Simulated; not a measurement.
# Mg3Zr: the cost of one run

Program: an electronic-structure code. Level of theory: DFT PBE, scalar-relativistic, plane waves, PAW. These are calculated values, not measurements.

2 further runs of the same task are left out: 2 that didn't finish.

### Step 1. The structure to begin with

It takes space group Pm-3m (No. 221, cubic). Conventional cell: a = 4.442 Å, b = 4.442 Å, c = 4.442 Å, α = 90.00°, β = 90.00°, γ = 90.00°. Around Mg (site symmetry 4/mmm) lie 8 Mg at 3.14 Å and 4 Zr at 3.14 Å. Zr (site symmetry m-3m) has 12 Mg at 3.14 Å as nearest neighbours.

Coordinates:

```xyz
4
Lattice="4.4422 0.0000 0.0000 0.0000 4.4422 0.0000 0.0000 0.0000 4.4422" Properties=species:S:1:pos:R:3 pbc="T T T"
Mg    2.2211    2.2211    0.0000
Mg    2.2211    0.0000    2.2211
Mg    0.0000    2.2211    2.2211
Zr    0.0000    0.0000    0.0000
```

The structure comes from the Materials Project (structure only).

### Step 2. A distortion that keeps the symmetry

The change: strain xx, yy, zz, yz, xz, xy = +4.4, +4.4, +4.4, +0.0, +0.0, +0.0 %.

Contents of input.yaml:

```yaml
crystal:
  lattice:
    - [4.6360630662, 0.0, 0.0]
    - [0.0, 4.6360630662, 0.0]
    - [0.0, 0.0, 4.6360630662]
  atoms:
    - { symbol: Mg, position: [0.5, 0.5, 0.0] }
    - { symbol: Mg, position: [0.5, 0.0, 0.5] }
    - { symbol: Mg, position: [0.0, 0.5, 0.5] }
    - { symbol: Zr, position: [0.0, 0.0, 0.0] }
basis:
  ecutwfc: 420
kpoints:
  mp_grid: { grid: [10, 10, 10] }
hamiltonian:
  xc: pbe
scf:
  occupations: { method: gaussian, width: 0.1 }
output:
  forces: true
  stress: true
  eigenvalues: true
```

The run is started by

```
dft run input.yaml --threads 1 --pin off --max-ram 1331MiB --backend cpu --events-out ev --progress --plain --runs-dir out
```

**Question.** How long does this run take on 1 thread of an x86-64 CPU, shared host, and how much memory does it need?

About 4.8 s, with a peak of 0.49 GiB.
